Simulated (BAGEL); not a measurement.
# CH4F2Ge (SMILES F[CH2][GeH2][F]): PBE0/cc-pVDZ (density fitting with qzvpp-jkfit)

What is the energy change on altering one bond length of CH4F2Ge at PBE0/cc-pVDZ (density fitting with qzvpp-jkfit)? 

The results are computed with BAGEL 1.2.2.

## (1) The molecule

CH4F2Ge: 8 atoms, total charge 0, spin state singlet. SMILES: `F[CH2][GeH2][F]`. The shape comes from GFN2-xTB, which is rough for such elements, and wasn't checked as a minimum. This is one conformer, not always the lowest.

Bond lengths: F1–C2 1.376 Å, C2–Ge3 1.998 Å, Ge3–F4 1.747 Å, C2–H5 1.091 Å, C2–H6 1.093 Å, Ge3–H7 1.505 Å, Ge3–H8 1.498 Å. Some angles: F1–C2–Ge3 107.9°, C2–Ge3–F4 104.0°, F1–C2–H5 107.0°, F1–C2–H6 107.3°, Ge3–C2–H5 113.6°, Ge3–C2–H6 111.2°, C2–Ge3–H7 116.6°, C2–Ge3–H8 113.7°, F4–Ge3–H7 101.7°, F4–Ge3–H8 103.0°.

## (2) The energy at PBE0/cc-pVDZ (density fitting with qzvpp-jkfit)

File calc.json:

```json
{ "bagel": [

{
  "title": "molecule",
  "basis": "cc-pvdz.json",
  "df_basis": "qzvpp-jkfit",
  "angstrom": "true",
  "geometry": [
    { "atom": "F", "xyz": [      -1.506390,       1.247670,       0.108630 ] },
    { "atom": "C", "xyz": [      -0.162690,       1.040910,      -0.102120 ] },
    { "atom": "Ge", "xyz": [       0.223870,      -0.887940,       0.245570 ] },
    { "atom": "F", "xyz": [       0.418160,      -1.574310,      -1.349680 ] },
    { "atom": "H", "xyz": [       0.372460,       1.721220,       0.562600 ] },
    { "atom": "H", "xyz": [       0.047660,       1.304340,      -1.141870 ] },
    { "atom": "H", "xyz": [       1.551580,      -1.206050,       0.878900 ] },
    { "atom": "H", "xyz": [      -0.944650,      -1.645850,       0.797990 ] }
  ]
},

{ "title": "ks", "xc_func": "pbe0" },

{ "title": "print", "file": "orbitals.molden", "orbitals": "true" }

]}
```

The basis set cc-pVDZ is read from a file made from the Basis Set Exchange's data (not shown).

Started as:

```
$ BAGEL_NUM_THREADS=1 BAGEL calc.json > calc.out
```

Output:

```text
* using 1 threads per process

  ===============================================================
  ===============================================================

  *** Geometry ***

  { "atom" : "F", "xyz" : [     -2.846665,      2.357755,      0.205281 ] },
  { "atom" : "C", "xyz" : [     -0.307440,      1.967035,     -0.192979 ] },
  { "atom" : "Ge", "xyz" : [      0.423053,     -1.677963,      0.464060 ] },
  { "atom" : "F", "xyz" : [      0.790208,     -2.975015,     -2.550526 ] },
  { "atom" : "H", "xyz" : [      0.703847,      3.252634,      1.063160 ] },
  { "atom" : "H", "xyz" : [      0.090064,      2.464845,     -2.157822 ] },
  { "atom" : "H", "xyz" : [      2.932061,     -2.279104,      1.660880 ] },
  { "atom" : "H", "xyz" : [     -1.785130,     -3.110206,      1.507983 ] },

  Number of auxiliary basis functions:      567

  Since a DF basis is specified, we compute 2- and 3-index integrals:
    o Being stored without compression. Storage requirement is 0.036 GB

  Number of basis functions:       89
  Number of electrons      :       60

    * METHOD: MOLECULE                             0.30

  *** Kohn-Sham DFT ***

    * Removing 13941 points whose weight is below 1.00e-10
    * Grid points: 105307

  === Nuclear Repulsion ===
   294.1856670841

       - DIIS with orbital gradients will be used.

  === KS iteration (pbe0 / cc-pvdz.json) ===
      0      -2288.07809836          0.10851115           0.41
      1      -2166.74919215          0.21388163           0.39
      2      -2240.58269103          0.17204488           0.39
      3      -2289.09327042          0.12944929           0.39
      4      -2291.70470217          0.13715393           0.39
      5      -2315.37208002          0.03295193           0.39
      6      -2313.68964416          0.07010869           0.40
      7      -2316.38339140          0.01858675           0.38
      8      -2316.66785403          0.00380295           0.38
      9      -2316.67925544          0.00113898           0.38
     10      -2316.68007956          0.00047768           0.38
     11      -2316.68024745          0.00012682           0.38
     12      -2316.68025892          0.00002619           0.38
     13      -2316.68025950          0.00000415           0.38
     14      -2316.68025951          0.00000164           0.38
     15      -2316.68025951          0.00000065           0.38
     16      -2316.68025951          0.00000010           0.38
     17      -2316.68025951          0.00000003           0.38
     18      -2316.68025951          0.00000002           0.38
     19      -2316.68025951          0.00000001           0.38
    * SCF iteration converged.

    * Permanent dipole moment:
           (   -0.441491,    -0.414097,    -0.719731) a.u.

    * METHOD: KS                                   8.25

    * METHOD: PRINT                                0.01

  ===============================================================
```

It took 9 s on 1 thread of Arm Neoverse V2, shared host; peak memory 0.48 GiB.

## (3) The distorted shape at the same level

File input.json:

```json
{ "bagel" : [

{
  "title" : "molecule",
  "basis" : "cc-pvdz.json",
  "df_basis" : "qzvpp-jkfit",
  "angstrom" : true,
  "geometry" : [
    { "atom" : "F", "xyz" : [   -1.569487,    1.168652,    0.420513 ] },
    { "atom" : "C", "xyz" : [   -0.225787,    0.961892,    0.209763 ] },
    { "atom" : "Ge", "xyz" : [    0.160773,   -0.966958,    0.557453 ] },
    { "atom" : "F", "xyz" : [    0.355063,   -1.653328,   -1.037797 ] },
    { "atom" : "H", "xyz" : [    0.309363,    1.642202,    0.874483 ] },
    { "atom" : "H", "xyz" : [    0.047660,    1.304340,   -1.141870 ] },
    { "atom" : "H", "xyz" : [    1.488483,   -1.285068,    1.190783 ] },
    { "atom" : "H", "xyz" : [   -1.007747,   -1.724868,    1.109873 ] }
  ]
},
{ "title" : "ks", "xc_func" : "pbe0" },
{ "title" : "print", "file" : "orbitals.molden", "orbitals" : true }

]}
```

The basis set cc-pVDZ is read from a file made from the Basis Set Exchange's data (not shown).

Started as:

```
$ BAGEL_NUM_THREADS=1 BAGEL input.json > input.out
```

Output:

```text
* using 1 threads per process

  ===============================================================
  ===============================================================

  *** Geometry ***

  { "atom" : "F", "xyz" : [     -2.965901,      2.208432,      0.794654 ] },
  { "atom" : "C", "xyz" : [     -0.426676,      1.817712,      0.396395 ] },
  { "atom" : "Ge", "xyz" : [      0.303817,     -1.827286,      1.053433 ] },
  { "atom" : "F", "xyz" : [      0.670972,     -3.124337,     -1.961152 ] },
  { "atom" : "H", "xyz" : [      0.584611,      3.103312,      1.652533 ] },
  { "atom" : "H", "xyz" : [      0.090064,      2.464845,     -2.157822 ] },
  { "atom" : "H", "xyz" : [      2.812825,     -2.428427,      2.250254 ] },
  { "atom" : "H", "xyz" : [     -1.904366,     -3.259528,      2.097356 ] },

  Number of auxiliary basis functions:      567

  Since a DF basis is specified, we compute 2- and 3-index integrals:
    o Being stored without compression. Storage requirement is 0.036 GB

  Number of basis functions:       89
  Number of electrons      :       60

    * METHOD: MOLECULE                             0.30

  *** Kohn-Sham DFT ***

    * Removing 13553 points whose weight is below 1.00e-10
    * Grid points: 105695

  === Nuclear Repulsion ===
   292.6022564005

       - DIIS with orbital gradients will be used.

  === KS iteration (pbe0 / cc-pvdz.json) ===
      0      -2288.28726035          0.10754939           0.40
      1      -2168.41799758          0.21453459           0.38
      2      -2241.52612779          0.16894423           0.38
      3      -2287.42283799          0.13186464           0.38
      4      -2292.63665961          0.13746820           0.38
      5      -2315.31186504          0.03303205           0.38
      6      -2313.68816345          0.06852062           0.38
      7      -2316.40953782          0.01616099           0.38
      8      -2316.63581608          0.00331898           0.38
      9      -2316.64473784          0.00075524           0.38
     10      -2316.64517342          0.00025005           0.38
     11      -2316.64522009          0.00009775           0.38
     12      -2316.64522707          0.00002022           0.38
     13      -2316.64522737          0.00000468           0.38
     14      -2316.64522739          0.00000111           0.38
     15      -2316.64522739          0.00000051           0.40
     16      -2316.64522739          0.00000007           0.43
     17      -2316.64522739          0.00000002           0.39
     18      -2316.64522739          0.00000001           0.39
     19      -2316.64522739          0.00000000           0.38
    * SCF iteration converged.

    * Permanent dipole moment:
           (   -0.409500,    -0.376035,    -0.806370) a.u.

    * METHOD: KS                                   8.25

    * METHOD: PRINT                                0.01

  ===============================================================
```

Run time: 9 s. Hardware: 1 thread of Arm Neoverse V2, shared host; peak memory 0.48 GiB.

## (4) Outcome

At PBE0/cc-pVDZ (density fitting with qzvpp-jkfit):

| quantity | value |
| --- | --- |
| first shape: total energy | -2316.68026 Eh |
| first shape: dipole moment | 2.39 D |
| first shape: HOMO energy | -8.49 eV |
| first shape: LUMO energy | 0.05 eV |
| first shape: HOMO–LUMO gap | 8.55 eV |
| distorted shape: total energy | -2316.64523 Eh |
| distorted shape: dipole moment | 2.49 D |
| distorted shape: HOMO energy | -8.48 eV |
| distorted shape: LUMO energy | -0.31 eV |
| distorted shape: HOMO–LUMO gap | 8.16 eV |
| energy change with the C2–H6 bond stretched from 1.093 to 1.421 Å | 0.953 eV |

**Reading.** With the C2–H6 bond stretched from 1.093 to 1.421 Å the energy rises by 0.95 eV (92.0 kJ/mol). The first shape isn't relaxed at this level, so the change isn't measured from a minimum.
